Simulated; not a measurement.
# B3I: candidate structures

Which of 2 starting structures gives the lowest energy for B3I? Each is relaxed alike.

Computed with an electronic-structure code (DFT PBE, scalar-relativistic, plane waves, PAW, unless a step's input says otherwise).

## 1. The starting structure

The structure is cubic, space group Pm-3m (No. 221). Conventional cell: a = 4.277 Å, b = 4.277 Å, c = 4.277 Å, α = 90.00°, β = 90.00°, γ = 90.00°. B (site symmetry 4/mmm) has 2 I at 2.14 Å as nearest neighbours. I (site symmetry m-3m) has 6 B at 2.14 Å as nearest neighbours.

Structure file:

```cif
data_structure
_symmetry_space_group_name_H-M 'Pm-3m'
_symmetry_Int_Tables_number 221
_cell_length_a 4.2767
_cell_length_b 4.2767
_cell_length_c 4.2767
_cell_angle_alpha 90.000
_cell_angle_beta 90.000
_cell_angle_gamma 90.000
_cell_volume 78.22
loop_
_atom_site_label
_atom_site_type_symbol
_atom_site_symmetry_multiplicity
_atom_site_Wyckoff_symbol
_atom_site_fract_x
_atom_site_fract_y
_atom_site_fract_z
_atom_site_occupancy
B1 B 3 d 0.50000 0.00000 0.00000 1
I1 I 1 a 0.00000 0.00000 0.00000 1
```

This is candidate A: anti-ReO3 type (Pm-3m, No. 221).

## 2. Probe: one point at the start (candidate A)

input.yaml

```yaml
crystal:
  lattice:
    - [4.2767358907, 0.0, 0.0]
    - [0.0, 4.2767358907, 0.0]
    - [0.0, 0.0, 4.2767358907]
  atoms:
    - { symbol: B, position: [0.5, 0.0, 0.0] }
    - { symbol: B, position: [0.0, 0.5, 0.0] }
    - { symbol: B, position: [0.0, 0.0, 0.5] }
    - { symbol: I, position: [0.0, 0.0, 0.0] }
basis:
  ecutwfc: 420
kpoints:
  mp_grid: { grid: [4, 4, 4] }
hamiltonian:
  xc: pbe
scf:
  occupations: { method: gaussian, width: 0.1 }
  lower_state_search: "off"
output:
  forces: true
  stress: true
  eigenvalues: true
```

The run is started by

```bash
$ dft run input.yaml --threads 1 --pin off --max-ram 2560MiB --backend cpu --events-out ev --progress --plain --runs-dir out
```

The program printed, cut to the lines that bear on the results:

```text
[...]
SCF converged after 6 iterations
Free energy (F): -7966.316293 eV
[...]
E sigma→0 (E₀):  -7966.306875 eV
Entropy (-TS):   -0.018836 eV (-4.709 meV/atom)
Fermi energy:    5.772636 eV
[...]
--- Forces (eV/Å), atoms counted from 1 ---
  atom   1  B      0.00000000    -0.00000000    -0.00000000
  atom   2  B      0.00000000     0.00000000     0.00000000
  atom   3  B      0.00000000     0.00000000    -0.00000000
  atom   4  I     -0.00000000     0.00000000     0.00000000
[...]
--- Stress (GPa, compression-positive) ---
       13.257340      -0.000000       0.000000
       -0.000000      13.257340       0.000000
        0.000000       0.000000      13.257340
  P = ⅓ Tr σ = 13.2573 GPa (132.573 kbar)
--- Band table (eV; the first three rows and the last of 10) ---
  k-point 0: bands = ["-42.5166", "-42.5166", "-42.4939", "-42.4939", "-42.4939", "-11.8172", "-2.4591", "-2.4591", "-2.4591", "0.8738", "0.8738", "2.8053", "7.2798", "7.2798", "7.2798", "7.4253", "7.4253"]
[...]
```

Wall time 1.1 s (1 thread of Arm Neoverse V2, shared host); peak memory 0.29 GiB.

Read-out: pressure 13.3 GPa, largest force 0.00 eV/Å, gap on this mesh none (metal). With stress or forces this large, a rough relaxation on a coarse mesh goes ahead of the careful one.

## 3. Coarse relaxation (candidate A)

Changes to input.yaml since step 2:

```diff
@@ -23 +23,6 @@
   eigenvalues: true
+relax:
+  adjacent_minimum: "off"
+  f_tol: 0.04
+  max_steps: 70
+  cell: { stress_tol: 0.4 }
```

The run is started by

```bash
$ dft run input.yaml --threads 1 --pin off --max-ram 2560MiB --backend cpu --events-out ev --progress --plain --runs-dir out
```

The program printed:

```text
Warning: RAYON_NUM_THREADS=1 ignored (pool sized by the plan → 1); use --threads N
Engine: dft, aarch64-unknown-linux-gnu
Pseudopotentials: kind: paw
Pseudopotential: B, paw, valence charge 3, recommended cutoff 420 eV (normal), B.paw
Pseudopotential: I, paw, valence charge 17, recommended cutoff 420 eV (normal), I.paw
Functional definition: PBE
  parameter kappa = 0.804
  parameter beta = 0.06672455060314922
  exchange = pbe_x(kappa = kappa, mu = beta*pi^2/3)
  correlation = pbe_c(beta = beta)
Crystal: 4 atoms, lattice volume = 78.224 Å³
Basis set: ecut = 420 eV, 1551 PW (Γ), exchange–correlation on 60×60×60 points (8 copies of the dense FFT grid, shifted against one another)
Bands: 17, of which v1, the nominal top of the filled ones, is band 13 counted from 1 (12 counted from 0)
Symmetry: 48 space group operations
Space group: Pm-3m (ITA 221), of the structure as read, at distance tolerance 4.3e-5 Å
k-points: 10 of 64
Non-local potential: B, projectors of the file, l = 0: 2, l = 1: 2, l = 2: 1
Non-local potential: I, projectors of the file, l = 0: 2, l = 1: 2, l = 2: 2, l = 3: 2
PAW form: soft (Blöchl's): semilocal exchange-correlation on the pseudo side does not see the compensation charge
PAW one-centre angular grid: B, 110 points (default); XC on 64 Gauss nodes
PAW one-centre angular grid: I, 590 points (default); XC on 64 Gauss nodes
Initial density: superposition of atomic densities (neutral atoms: chi_scale 0, normalization atom), corrected by the library's trained network
Initial wavefunctions: pseudopotential atomic-orbital guess
Functional: x = pbe(κ = 0.804, μ = 0.2195149727645171), c = pbe(β = 0.06672455060314922)
SCF iter   1: F=—  HF=-7966.299382 eV  |F-HF|=—  |Δ(HF+E_count)|=         —  Δρ=5.23e-3  dr2=2.73e-2  ethr=1.77e-3  ⟨swp⟩=8.2  Hψ=1093  notcnv=0
preconditioner: auto → LDOS  [metal: Δε(μ)=0.082 eV  Ē_g=8.177 eV  σ=0.100 eV  W_gap=0.39  n_scr=18 (ndim 8)  ℏωp=16.8 eV  f_vac=0.085  D(μ)=3.48/eV (n_scr^D=26)  β→1.0]
SCF iter   2: F=—  HF=-7966.314975 eV  |F-HF|=—  |Δ(HF+E_count)|=   1.56e-2  Δρ=1.48e-3  dr2=2.79e-3  ethr=1.05e-4  ⟨swp⟩=2.1  Hψ=331  notcnv=0
SCF iter   3: F=—  HF=-7966.316156 eV  |F-HF|=—  |Δ(HF+E_count)|=   1.18e-3  Δρ=6.34e-4  dr2=4.52e-4  ethr=1.07e-5  ⟨swp⟩=2.0  Hψ=297  notcnv=0
SCF iter   4: F=—  HF=-7966.316328 eV  |F-HF|=—  |Δ(HF+E_count)|=   1.72e-4  Δρ=2.74e-4  dr2=6.42e-5  ethr=1.74e-6  ⟨swp⟩=2.0  Hψ=297  notcnv=0
SCF iter   5: F=—  HF=-7966.316289 eV  |F-HF|=—  |Δ(HF+E_count)|=   3.92e-5  Δρ=5.49e-5  dr2=2.14e-6  ethr=2.47e-7  ⟨swp⟩=2.0  Hψ=296  notcnv=0
SCF iter   6: F=-7966.316293 eV  HF=-7966.316293 eV  |F-HF|=3.98e-8  |Δ(HF+E_count)|=   4.55e-6  Δρ=8.19e-6  dr2=5.50e-8  ethr=3.85e-10  ⟨swp⟩=5.2  Hψ=890  notcnv=0
SCF 1 converged in 6 iterations: F = -7966.316293 eV  dr2 = 5.50e-8
relax step   1: F+E_penalty+E_count = -7966.31629325 eV  Δ(F+E_penalty+E_count) = +0.000e0 eV  max|allowed force component| = 1.669e-30 eV/Å  Δτ_max = 0.0000 Å  P = +13.257 GPa  Ω = 78.224 Å³  (6 SCF iters, dr2 threshold 1.00e-7 eV, accepted)
Crystal: 4 atoms, lattice volume = 90.120 Å³
Basis set: ecut = 420 eV, 1791 PW (Γ), exchange–correlation on 60×60×60 points (8 copies of the dense FFT grid, shifted against one another)
Initial density: handed on by an earlier stage of this run
Initial wavefunctions: those handed on with the density
iter 1 solved again at ethr=5.49e-4 eV; its pass at ethr=3.10e-3 eV (dr2=1.43e-1 eV) is discarded
SCF iter   1: F=—  HF=-7967.029923 eV  |F-HF|=—  |Δ(HF+E_count)|=         —  Δρ=1.28e-2  dr2=1.46e-1  ethr=5.49e-4  ⟨swp⟩=1.0  Hψ=1312  notcnv=0
preconditioner: auto → LDOS  [insulator: Δε(μ)=0.762 eV  Ē_g=7.744 eV  σ=0.100 eV  W_gap=0.60  n_scr=18 (ndim 8)  ℏωp=15.6 eV  f_vac=0.085  D(μ)=2.35/eV (n_scr^D=18)  ε∞_Penn≈5.1  β→1.0]
SCF iter   2: F=—  HF=-7966.978407 eV  |F-HF|=—  |Δ(HF+E_count)|=   5.15e-2  Δρ=3.51e-3  dr2=8.02e-3  ethr=5.49e-4  ⟨swp⟩=2.4  Hψ=294  notcnv=0
SCF iter   3: F=—  HF=-7966.980621 eV  |F-HF|=—  |Δ(HF+E_count)|=   2.21e-3  Δρ=1.07e-3  dr2=1.30e-3  ethr=3.08e-5  ⟨swp⟩=2.0  Hψ=300  notcnv=0
SCF iter   4: F=—  HF=-7966.980513 eV  |F-HF|=—  |Δ(HF+E_count)|=   1.08e-4  Δρ=4.44e-4  dr2=1.55e-4  ethr=5.00e-6  ⟨swp⟩=2.0  Hψ=295  notcnv=0
SCF iter   5: F=—  HF=-7966.980436 eV  |F-HF|=—  |Δ(HF+E_count)|=   7.69e-5  Δρ=6.73e-5  dr2=3.95e-6  ethr=5.97e-7  ⟨swp⟩=2.0  Hψ=295  notcnv=0
SCF iter   6: F=-7966.980437 eV  HF=-7966.980437 eV  |F-HF|=1.43e-8  |Δ(HF+E_count)|=   2.58e-7  Δρ=6.85e-6  dr2=3.49e-8  ethr=1.54e-9  ⟨swp⟩=8.2  Hψ=933  notcnv=0
SCF 2 converged in 6 iterations: F = -7966.980437 eV  dr2 = 3.49e-8
relax step   2: F+E_penalty+E_count = -7966.98043667 eV  Δ(F+E_penalty+E_count) = -6.641e-1 eV  max|allowed force component| = 2.013e-31 eV/Å  Δτ_max = 0.0000 Å  P = +3.769 GPa  Ω = 90.120 Å³  energy of the carried Pulay correction = -5.129e-3 eV  (6 SCF iters, dr2 threshold 4.00e-7 eV, accepted)
Crystal: 4 atoms, lattice volume = 95.901 Å³
Basis set: ecut = 420 eV, 1863 PW (Γ), exchange–correlation on 60×60×60 points (8 copies of the dense FFT grid, shifted against one another)
iter 1 solved again at ethr=5.26e-5 eV; its pass at ethr=3.10e-3 eV (dr2=1.37e-2 eV) is discarded
SCF iter   1: F=—  HF=-7967.048632 eV  |F-HF|=—  |Δ(HF+E_count)|=         —  Δρ=3.89e-3  dr2=1.49e-2  ethr=5.26e-5  ⟨swp⟩=1.9  Hψ=1223  notcnv=0
preconditioner: auto → LDOS  [insulator: Δε(μ)=0.696 eV  Ē_g=6.050 eV  σ=0.100 eV  W_gap=0.71  n_scr=18 (ndim 8)  ℏωp=14.2 eV  f_vac=0.093  D(μ)=2.61/eV (n_scr^D=18)  ε∞_Penn≈6.5  β→1.0]
SCF iter   2: F=—  HF=-7967.043596 eV  |F-HF|=—  |Δ(HF+E_count)|=   5.04e-3  Δρ=1.16e-3  dr2=7.67e-4  ethr=5.26e-5  ⟨swp⟩=2.0  Hψ=235  notcnv=0
SCF iter   3: F=—  HF=-7967.044135 eV  |F-HF|=—  |Δ(HF+E_count)|=   5.38e-4  Δρ=3.21e-4  dr2=1.31e-4  ethr=2.95e-6  ⟨swp⟩=2.9  Hψ=299  notcnv=0
SCF iter   4: F=—  HF=-7967.044115 eV  |F-HF|=—  |Δ(HF+E_count)|=   2.01e-5  Δρ=1.17e-4  dr2=8.25e-6  ethr=5.05e-7  ⟨swp⟩=2.0  Hψ=297  notcnv=0
SCF iter   5: F=—  HF=-7967.044112 eV  |F-HF|=—  |Δ(HF+E_count)|=   2.25e-6  Δρ=2.18e-5  dr2=4.05e-7  ethr=3.17e-8  ⟨swp⟩=2.0  Hψ=290  notcnv=0
SCF iter   6: F=-7967.044112 eV  HF=-7967.044112 eV  |F-HF|=2.76e-9  |Δ(HF+E_count)|=   3.78e-8  Δρ=2.98e-6  dr2=9.94e-9  ethr=1.54e-9  ⟨swp⟩=6.9  Hψ=841  notcnv=0
SCF 3 converged in 6 iterations: F = -7967.044112 eV  dr2 = 9.94e-9
relax step   3: F+E_penalty+E_count = -7967.04411244 eV  Δ(F+E_penalty+E_count) = -6.368e-2 eV  max|allowed force component| = 1.504e-30 eV/Å  Δτ_max = 0.0000 Å  P = +0.077 GPa  Ω = 95.901 Å³  energy of the carried Pulay correction = -7.371e-3 eV  (6 SCF iters, dr2 threshold 4.00e-7 eV, accepted)
Basis set: ecut = 420 eV, 1863 PW (Γ), exchange–correlation on 64×64×64 points (8 copies of the dense FFT grid, shifted against one another)
Initial wavefunctions: pseudopotential atomic-orbital guess (no wavefunctions were taken with the density)
iter 1 solved again at ethr=3.19e-7 eV; its pass at ethr=3.10e-3 eV (dr2=8.29e-5 eV) is discarded
SCF iter   1: F=—  HF=-7967.033677 eV  |F-HF|=—  |Δ(HF+E_count)|=         —  Δρ=1.37e-3  dr2=7.31e-5  ethr=3.19e-7  ⟨swp⟩=3.5  Hψ=1526  notcnv=0
preconditioner: auto → LDOS  [insulator: Δε(μ)=0.671 eV  Ē_g=6.033 eV  σ=0.100 eV  W_gap=0.67  n_scr=18 (ndim 8)  ℏωp=14.2 eV  f_vac=0.092  D(μ)=2.51/eV (n_scr^D=18)  ε∞_Penn≈6.5  β→1.0]
SCF iter   2: F=—  HF=-7967.057730 eV  |F-HF|=—  |Δ(HF+E_count)|=   2.41e-2  Δρ=9.04e-5  dr2=1.68e-5  ethr=2.81e-7  ⟨swp⟩=2.0  Hψ=243  notcnv=0
SCF iter   3: F=—  HF=-7967.057721 eV  |F-HF|=—  |Δ(HF+E_count)|=   9.48e-6  Δρ=3.86e-5  dr2=1.95e-6  ethr=6.45e-8  ⟨swp⟩=2.2  Hψ=205  notcnv=0
SCF iter   4: F=—  HF=-7967.057729 eV  |F-HF|=—  |Δ(HF+E_count)|=   8.08e-6  Δρ=4.53e-6  dr2=1.31e-8  ethr=7.49e-9  ⟨swp⟩=2.0  Hψ=232  notcnv=0
SCF iter   5: F=-7967.057729 eV  HF=-7967.057729 eV  |F-HF|=2.42e-10  |Δ(HF+E_count)|=   2.13e-8  Δρ=1.48e-6  dr2=1.51e-9  ethr=9.85e-12  ⟨swp⟩=6.0  Hψ=804  notcnv=0
SCF 4 converged in 5 iterations: F = -7967.057729 eV  dr2 = 1.51e-9
relax step   4: F+E_penalty+E_count = -7967.05772900 eV  Δ(F+E_penalty+E_count) = -1.362e-2 eV  max|allowed force component| = 1.183e-30 eV/Å  Δτ_max = 0.0000 Å  P = +0.210 GPa  Ω = 95.901 Å³  stress off target by 2.10e-1 GPa  SCF on the basis re-selected at this cell (its energy is not comparable with the rows above)  (5 SCF iters)
basis re-selected at this cell: Δ(F+E_penalty+E_count) = -1.362e-2 eV, ΔP = +0.132 GPa vs the last step (what re-selecting the basis moved, of the pressure what is left beyond the Pulay correction that the steps carried, after the strain that the cell walked since its last selection, with what the two solves' SCF thresholds leave and, on support functions, any second-order correction that the steps lacked; it is no measure of the basis error at this ecutwfc). The dense FFT grid was sized anew with the basis: this SCF ran on 32×32×32 points, the steps before it on 30×30×30, so part of this shift can come from that change (see relax.cell in the input reference). This SCF's stress stands 2.10e-1 GPa from its target on what of the cell is left free (relax.cell.stress_tol is 4.00e-1 GPa) and its largest allowed force component is 1.18e-30 eV/Å (relax.f_tol is 4.00e-2 eV/Å): within both
SCF converged after 5 iterations
Free energy (F): -7967.057729 eV
Harris-Foulkes:  -7967.057729 eV  (|F-HF|=2.42e-10)
Internal energy: -7967.045107 eV  (E = F + TS)
E sigma→0 (E₀):  -7967.051418 eV
Entropy (-TS):   -0.012622 eV (-3.155 meV/atom)
Fermi energy:    4.049219 eV
--- Per-component energies (eV) ---
  E_band       = -478.126898
  E_kinetic    = 302.360409
  E_local      = -2822.469950  (includes V_loc(G=0)·N_el)
  E_nonlocal   = -46.744115
  E_hartree    = 1368.640587
  E_xc         = -213.121877
  E_vxc        = -228.097186  (∫ρ·V_xc dr)
  E_paw        = -5049.775886  (= ΣΔE_a)
  E_vpaw       = -420.458079  (= ΣTr[D̂ρ^β])
  E_aug_tail   = -0.000022  (compensation charges beyond the density's cutoff)
  E_ewald      = -1505.934252
  E_smearing   = -0.012622  (= −TS)
  E_closure    = -0.000000  (closes the sum)
  Σ components = -7967.057729   (vs F -7967.057729, Δ=0.00e0)
--- Forces (eV/Å), atoms counted from 1 ---
  atom   1  B      0.00000000     0.00000000     0.00000000
  atom   2  B      0.00000000    -0.00000000     0.00000000
  atom   3  B      0.00000000     0.00000000     0.00000000
  atom   4  I      0.00000000     0.00000000     0.00000000
  max |Σ_I F_I| component: 1.58e-30 eV/Å
--- Stress (GPa, compression-positive) ---
        0.209809      -0.000000      -0.000000
       -0.000000       0.209809      -0.000000
       -0.000000      -0.000000       0.209809
  P = ⅓ Tr σ = 0.2098 GPa (2.098 kbar)
--- Band table (eV; the first three rows and the last of 10) ---
  k-point 0: bands = ["-44.1930", "-44.1930", "-44.1906", "-44.1906", "-44.1906", "-12.6768", "-3.4095", "-3.4095", "-3.4095", "-1.0351", "-1.0351", "0.2841", "5.3497", "5.3497", "5.3497", "5.4969", "5.4969"]
  k-point 1: bands = ["-44.1930", "-44.1930", "-44.1906", "-44.1906", "-44.1906", "-12.6119", "-4.5525", "-3.3281", "-3.3281", "-0.9788", "-0.3440", "1.8779", "4.6880", "4.6880", "4.9194", "5.1471", "5.4585"]
  k-point 2: bands = ["-44.1931", "-44.1930", "-44.1907", "-44.1907", "-44.1906", "-12.5436", "-5.2398", "-3.2421", "-3.2421", "-0.9197", "-0.1692", "4.1213", "4.1213", "4.3805", "4.8327", "5.4909", "5.4909"]
  k-point 9: bands = ["-44.1932", "-44.1932", "-44.1907", "-44.1907", "-44.1907", "-12.2889", "-4.8951", "-4.8951", "-4.8951", "2.0351", "2.0351", "2.0351", "4.1203", "4.1203", "6.2482", "6.2482", "6.2482"]
--- Relaxed structure (3 steps of the walk, 3 accepted, 1 SCFs on fresh bases) ---
  F+E_penalty+E_count = -7967.05772900 eV   max|allowed force component| = 1.183e-30 eV/Å   (the final SCF, on the basis selected at the relaxed cell)
  cell:  # Å, volume = 95.9012 Å³
    - [4.577286114989316, 3.916057553587379e-33, 3.2098832406453926e-33]
    - [4.814824860968089e-33, 4.577286114989316, 1.2839532962581572e-34]
    - [8.987673073807098e-34, 1.2839532962581572e-34, 4.577286114989316]
  atoms:
    - { symbol: B, position: [0.49999999999999994, -1.246022167355046e-37, 1.0261359025284647e-37] }
    - { symbol: B, position: [4.104543610052278e-37, 0.49999999999999994, -1.4659084321591225e-38] }
    - { symbol: B, position: [-1.4659084321844069e-36, 8.135791798605396e-37, 0.49999999999999994] }
    - { symbol: I, position: [-6.449997101508275e-37, 1.6857946970054196e-37, -7.329542160944487e-38] }
```

Wall time 4.2 s (1 thread of Arm Neoverse V2, shared host); peak memory 0.32 GiB.

Step by step:

```
step  energy from step 1 (eV/cell)  largest force component (eV/Å)  pressure (GPa)  volume (Å³)
   1                        0.0000                          0.0000           13.26        78.22
   2                       -0.6641                          0.0000            3.77        90.12
   3                       -0.7278                          0.0000            0.08        95.90
   4                       -0.7414                          0.0000            0.21        95.90
```

Step 1 is the start. Step 4 repeats the geometry before it on a plane-wave basis chosen anew for that cell, so its energy need not be comparable with the rows above.

|  | before | after | change |
| --- | --- | --- | --- |
| a (Å) | 4.277 | 4.577 | +7.0 % |
| b (Å) | 4.277 | 4.577 | +7.0 % |
| c (Å) | 4.277 | 4.577 | +7.0 % |
| volume (Å³/atom) | 19.56 | 23.98 | +22.6 % |
| shortest distance (Å) | 2.138 | 2.289 | +7.0 % |
| space group (0.01 Å) | Pm-3m | Pm-3m | same |

The run keeps the 48 symmetry operations of the start, so it could not have lowered the symmetry.

(Continued in part 2 of 4.)
